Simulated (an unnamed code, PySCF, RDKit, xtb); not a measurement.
# LiI: a search for the lowest isomer

Task: start from the formula LiI, draw up candidate structures, narrow them down in stages, and characterise the one that lies lowest at 298.15 K.

The funnel: GFN2-xTB relaxations, single points with a density functional, relaxations at B3LYP-D3(BJ)/def2-SVP, harmonic vibrations, and a last energy at a higher level. All values are calculated.

### 1 Drawing up candidates

A program enumerates the bonding patterns with one Lewis structure each (two rings at most, one unusual centre or charged pair), with their diastereomers. O–O, O–halogen and N–halogen bonds and N–N–N chains are not drawn. That gives 1 candidate.

```csv
label,SMILES,spin
c565,[Li][I],singlet
```

Candidates are built by distance geometry, with a force field where one applies, in up to four conformers (letters a to d). 2 starts with atoms placed at random are added, to find patterns that the rules miss.

### 2 Search with GFN2-xTB

All 3 starts are relaxed the same way. One of them, c203 (atoms placed at random), in full:

The input, start.xyz:

```xyz
2
c203
I      0.335550    -0.251230    -0.710170
Li    -0.813260     0.144420     1.283290
```

Started as:

```console
xtb start.xyz --gfn 2 --opt
```

Output, shortened:

```text
* xtb version 6.7.1
[...]
          :  # basis functions                  14          :
[...]
          :  # electrons                         8          :
[...]
          :  Hamiltonian                  GFN2-xTB          :
[...]
          :  net charge                          0          :
          :  unpaired electrons                  0          :
[...]
   *** convergence criteria satisfied after 12 iterations ***
[...]
   *** GEOMETRY OPTIMIZATION CONVERGED AFTER 6 ITERATIONS ***
[...]
   *** convergence criteria satisfied after 3 iterations ***
[...]
         ::                     SUMMARY                     ::
         :::::::::::::::::::::::::::::::::::::::::::::::::::::
         :: total energy              -4.145304052598 Eh    ::
         :: gradient norm              0.000397337443 Eh/a0 ::
         :: HOMO-LUMO gap              3.688176293042 eV    ::
         ::.................................................::
         :: SCC energy                -4.158810716787 Eh    ::
         :: -> isotropic ES            0.041249691699 Eh    ::
         :: -> anisotropic ES          0.002810243358 Eh    ::
         :: -> anisotropic XC         -0.005914522458 Eh    ::
         :: -> dispersion             -0.000407715009 Eh    ::
         :: repulsion energy           0.013506664190 Eh    ::
         :: add. restraining           0.000000000000 Eh    ::
         :: total charge              -0.000000000000 e     ::
         :::::::::::::::::::::::::::::::::::::::::::::::::::::
[...]
         4        2.0000           -0.3731361             -10.1536 (HOMO)
         5                         -0.2375981              -6.4654 (LUMO)
[...]
     #   Z          covCN         q      C6AA      α(0)
     1  53          0.751    -0.455   406.364    34.801
     2   3          0.751     0.455    45.381    21.760
[...]
     #   Z sym  total        # sym  WBO       # sym  WBO       # sym  WBO
 ---------------------------------------------------------------------------
     1  53      0.990 --     2      0.990
     2   3      0.990 --     1      0.990
 ---------------------------------------------------------------------------
[...]
molecular dipole:
                 x           y           z       tot (Debye)
 q only:       -1.059       0.365       1.837
   full:       -1.789       0.616       3.103       9.238
molecular quadrupole (traceless):
[...]
          | TOTAL ENERGY               -4.145304052598 Eh   |
          | GRADIENT NORM               0.000397337443 Eh/α |
          | HOMO-LUMO GAP               3.688176293042 eV   |
           -------------------------------------------------
[...]
```

### 3 What the search left

3 of the 3 relaxations converged; 2 ended on a minimum already found. 1 distinct structure remains:

```
label             start  SMILES after     spin  energy (kcal/mol)
 c755  random and drawn       [Li][I]  singlet                0.0
```

### 4 Screening with a density functional

A choice of the minima (the low ones first, few conformers of a pattern, up to a cap) and the lowest that fell apart get a single point at r2SCAN-D4/def2-SVP on the tight-binding geometry, and one at HF/STO-3G for comparison. The lowest singlets are also tried as triplets at the same geometry (label ending in t). The first, c755:

The input, input.yaml:

```yaml
crystal:
  periodic: [false, false, false]
  atoms:
    - symbol: I
      position_ang: [-0.018544, 0.245408, -1.227936]
    - symbol: Li
      position_ang: [0.130244, -0.427678, 1.179746]
basis:
  gaussian: {orbitals: def2-SVP}
scf: {lower_state_search: "off"}
hamiltonian: {xc: r2scan, dispersion: d4}
```

Started as:

```console
dft run input.yaml --threads 1 --pin off --max-ram 2610MiB --events-out events.jsonl --progress --plain --runs-dir runs
```

Output, shortened:

```text
Warning: RAYON_NUM_THREADS=1 ignored (pool sized by the plan → 1); use --threads N
Functional definition: r2SCAN
  name "r2SCAN"
[...]
465 factors; integrals over basis functions are off by at most 2.0e-4 eV
[...]
mean field -8310.25492331 eV, -305.3962355387 hartree, gradient 1.5e-6 eV, S^2 0.000000; 0 other end points of the search recorded, 0 dependent functions left out
reference -8310.25493884 eV, -305.3962361091 hartree; 14, 14 occupied and 21, 21 virtual orbitals, 465 factors
Total energy: -8310.25778735 eV, -305.3963407900 hartree
Checks for a lower state left out: stability, starts, cluster_reference, orbital_swaps, neighbouring_geometries, increment
```

Run time: 1.1 s. Hardware: 1 thread of Arm Neoverse V1, shared host.

Relative energies in kcal/mol, each column from its lowest structure that stays in one piece:

```csv
label,SMILES,spin,GFN2-xTB,HF/STO-3G,r2SCAN-D4/def2-SVP
c755,[Li][I],singlet,0.0,0.0,0.0
c755t,[Li][I],triplet,–,–,93.5
```

### 5 Refinement at B3LYP-D3(BJ)/def2-SVP

2 candidates are relaxed at B3LYP-D3(BJ)/def2-SVP (chosen among the lowest in one piece, with other spins of them). The first, c755:

The input, input.yaml:

```yaml
basis:
  gaussian:
    orbitals: def2-SVP
crystal:
  periodic: [false, false, false]
  atoms:
    - {symbol: I, position_ang: [-0.018544, 0.245408, -1.227936]}
    - {symbol: Li, position_ang: [0.130244, -0.427678, 1.179746]}
relax:
  f_tol: 0.003
scf:
  lower_state_search: off
hamiltonian:
  xc: {name: B3LYP}
  dispersion: d3bj
```

Started as:

```console
dft run input.yaml --threads 1 --pin off --max-ram 2610MiB --events-out events.jsonl --progress --plain --runs-dir runs
```

Output, shortened:

```text
Warning: RAYON_NUM_THREADS=1 ignored (pool sized by the plan → 1); use --threads N
[...]
Functional definition: B3LYP
  name "B3LYP"
[...]
517 factors; integrals over basis functions are off by at most 1.9e-4 eV
[...]
mean field -8310.01834742 eV, -305.3875415348 hartree, gradient 4.8e-7 eV, S^2 0.000000; 0 other end points of the search recorded, 0 dependent functions left out
[...]
reference -8310.01857726 eV, -305.3875499813 hartree; 14, 14 occupied and 21, 21 virtual orbitals, 517 factors
relax step   1: F+E_penalty+E_count = -8310.07616870 eV  Δ(F+E_penalty+E_count) = +0.000e0 eV  max|allowed force component| = 5.736e-1 eV/Å  Δτ_max = 0.0000 Å  (12 SCF iters, accepted)
[...]
relax step   3: F+E_penalty+E_count = -8310.11468755 eV  Δ(F+E_penalty+E_count) = -3.852e-2 eV  max|allowed force component| = 3.870e-2 eV/Å  Δτ_max = 0.0570 Å  (18 SCF iters, accepted)
[...]
relax step   4: F+E_penalty+E_count = -8310.11482206 eV  Δ(F+E_penalty+E_count) = -1.345e-4 eV  max|allowed force component| = 2.131e-3 eV/Å  Δτ_max = 0.0035 Å  (12 SCF iters, accepted)
Total energy: -8310.11504463 eV, -305.3910950919 hartree
Atom 0 at    -0.014947     0.229134    -1.169723 Å, force    -0.000132     0.000596    -0.002131 eV/Å
Atom 1 at     0.126647    -0.411404     1.121533 Å, force     0.000132    -0.000596     0.002131 eV/Å
Dipole moment:     0.088067    -0.398396     1.425096 e Å
Checks for a lower state left out: stability, starts, cluster_reference, orbital_swaps, neighbouring_geometries, increment
```

It took 3.6 s on 1 thread of Arm Neoverse V1, shared host.

Energy change by step (eV): 0.0000, 0.0063, -0.0385, -0.0387.

After the run. Bond lengths: I1–Li2 2.383 Å.

### 6 Ranking at B3LYP-D3(BJ)/def2-SVP

```
label     spin  r2SCAN-D4/def2-SVP (kcal/mol)  B3LYP-D3(BJ)/def2-SVP, relaxed (kcal/mol)   time                   note
 c755  singlet                            0.0                                        0.0  3.6 s                       
c755t  triplet                           93.5                                       83.8   15 s  fell apart ([I].[Li])
```

c755: Bond lengths: I1–Li2 2.383 Å.

c755t: Bond lengths: I1–Li2 3.660 Å.

### 7 Harmonic analysis of the finalists

The lowest few in one piece go on as finalists (c755t drops out). Harmonic vibrations at B3LYP-D3(BJ)/def2-SVP test each finalist and give the zero-point energy and the thermal terms. The first, c755:

The input, input.yaml:

```yaml
crystal:
  periodic: [false, false, false]
  atoms:
    - symbol: I
      position_ang: [0.000000, 0.000000, -1.191658]
    - symbol: Li
      position_ang: [0.000000, 0.000000, 1.191658]
basis:
  gaussian:
    orbitals: def2-SVP
scf:
  lower_state_search: off
hamiltonian:
  xc: {name: B3LYP}
  dispersion: d3bj
phonons: {}
```

Started as:

```console
dft run input.yaml --threads 1 --pin off --max-ram 2610MiB --events-out events.jsonl --progress --plain --runs-dir runs
```

Output, shortened:

```text
Warning: RAYON_NUM_THREADS=1 ignored (pool sized by the plan → 1); use --threads N
[... 2 set-up lines as earlier in the session ...]
[...]
517 factors; integrals over basis functions are off by at most 2.2e-4 eV
[...]
mean field -8310.05668456 eV, -305.3889503987 hartree, gradient 8.5e-7 eV, S^2 0.000000; 0 other end points of the search recorded, 0 dependent functions left out
[...]
reference -8310.05690713 eV, -305.3889585781 hartree; 14, 14 occupied and 21, 21 virtual orbitals, 517 factors
[...]
517 factors; integrals over basis functions are off by at most 2.2e-4 eV
[...]
mean field -8310.05668456 eV, -305.3889503990 hartree, gradient 1.1e-6 eV, S^2 0.000000; 0 other end points of the search recorded, 0 dependent functions left out
[...]
reference -8310.05690714 eV, -305.3889585783 hartree; 14, 14 occupied and 21, 21 virtual orbitals, 517 factors
[...]
517 factors; integrals over basis functions are off by at most 2.2e-4 eV
[...]
mean field -8310.05667694 eV, -305.3889501189 hartree, gradient 1.4e-6 eV, S^2 0.000000; 0 other end points of the search recorded, 0 dependent functions left out
[...]
reference -8310.05689970 eV, -305.3889583050 hartree; 14, 14 occupied and 21, 21 virtual orbitals, 517 factors
[...]
517 factors; integrals over basis functions are off by at most 2.2e-4 eV
[...]
mean field -8310.05665402 eV, -305.3889492764 hartree, gradient 1.2e-6 eV, S^2 0.000000; 0 other end points of the search recorded, 0 dependent functions left out
[...]
reference -8310.05687640 eV, -305.3889574489 hartree; 14, 14 occupied and 21, 21 virtual orbitals, 517 factors
Total energy: -8310.11504463 eV, -305.3910950919 hartree
Atom 0 at     0.000000     0.000000    -1.191658 Å, force    -0.000000     0.000000    -0.002218 eV/Å
Atom 1 at     0.000000     0.000000     1.191658 Å, force     0.000000    -0.000000     0.002218 eV/Å
Dipole moment:     0.000000    -0.000000     1.482354 e Å
Vibrations: 502.59 cm⁻¹, zero-point energy 0.031157 eV
Checks for a lower state left out: stability, starts, cluster_reference, orbital_swaps, neighbouring_geometries, increment
```

It took 9.6 s on 1 thread of Arm Neoverse V1, shared host.

### 8 Thermal terms of the finalists

At 298.15 K and 1 atm, ideal gas, rigid rotor and harmonic oscillator:

| label | SMILES | spin | point group | lowest mode (cm⁻¹) | zero-point (kcal/mol) | G − E (kcal/mol) |
| --- | --- | --- | --- | --- | --- | --- |
| c755 | [Li][I] | singlet | C∞v | 503 | 0.7 | -13.6 |

### 9 The final energy

Single points at CCSD(T)/def2-TZVPP on the refined geometries decide the order.

c755, CCSD(T)/def2-TZVPP:

The input, input.yaml:

```yaml
crystal:
  periodic: [false, false, false]
  atoms:
    - {symbol: I, position_ang: [0.000000, 0.000000, -1.191658]}
    - {symbol: Li, position_ang: [0.000000, 0.000000, 1.191658]}
basis:
  gaussian:
    orbitals: def2-TZVPP
correlation:
  method: ccsd_t
  frozen_orbitals: {Li: 0, I: 4}
```

Started as:

```console
dft run input.yaml --threads 1 --pin off --max-ram 2610MiB --events-out events.jsonl --progress --plain --runs-dir runs
```

Output, shortened:

```text
Warning: RAYON_NUM_THREADS=1 ignored (pool sized by the plan → 1); use --threads N
Functional definition: HF
  name "HF"
[...]
628 factors; integrals over basis functions are off by at most 4.3e-4 eV
[...]
mean field -8277.52556160 eV, -304.1934536803 hartree, gradient 6.7e-6 eV, S^2 0.000000; 0 other end points of the search recorded, 0 dependent functions left out
4 core orbitals not correlated: weight in the atoms' cores, before any rotation towards them, 1.000 or more for the frozen orbitals, at most 0.000 for the correlated occupied ones
reference -8277.52556160 eV, -304.1934536803 hartree; 10, 10 occupied and 55, 55 virtual orbitals, 628 factors
second order -14.52620557 eV of doubles, -0.00000000 eV of singles
cycle   1  -13.59019694 eV  change    9.4e-1 eV  update   5.9e-2
[...]
cycle   9  -13.89912898 eV  change   -1.7e-5 eV  update   7.4e-6
perturbative correction -0.25968282 eV, -0.0095431675 hartree
Total energy: -8291.68437339 eV, -304.7137804167 hartree
```

It took 2.4 s on 1 thread of Arm Neoverse V1, shared host.

### 10 Putting it together

Energies in kcal/mol from c755; G adds the thermal terms to the CCSD(T)/def2-TZVPP energy. The columns left of the relaxed level are at the tight-binding geometries.

```
label   SMILES     spin  GFN2-xTB  HF/STO-3G  r2SCAN-D4/def2-SVP  B3LYP-D3(BJ)/def2-SVP  HF/def2-TZVPP  MP2/def2-TZVPP  CCSD(T)/def2-TZVPP    G  share at equilibrium     T1
 c755  [Li][I]  singlet       0.0        0.0                 0.0                    0.0            0.0             0.0                 0.0  0.0               100.0 %  0.005
```

Lowest found: c755, `[Li][I]`, a singlet of point group C∞v. Bond lengths: I1–Li2 2.383 Å.

```xyz
2

I     0.0000    0.0000   -1.1917
Li    0.0000    0.0000    1.1917
```

[end of part 1 of 2]
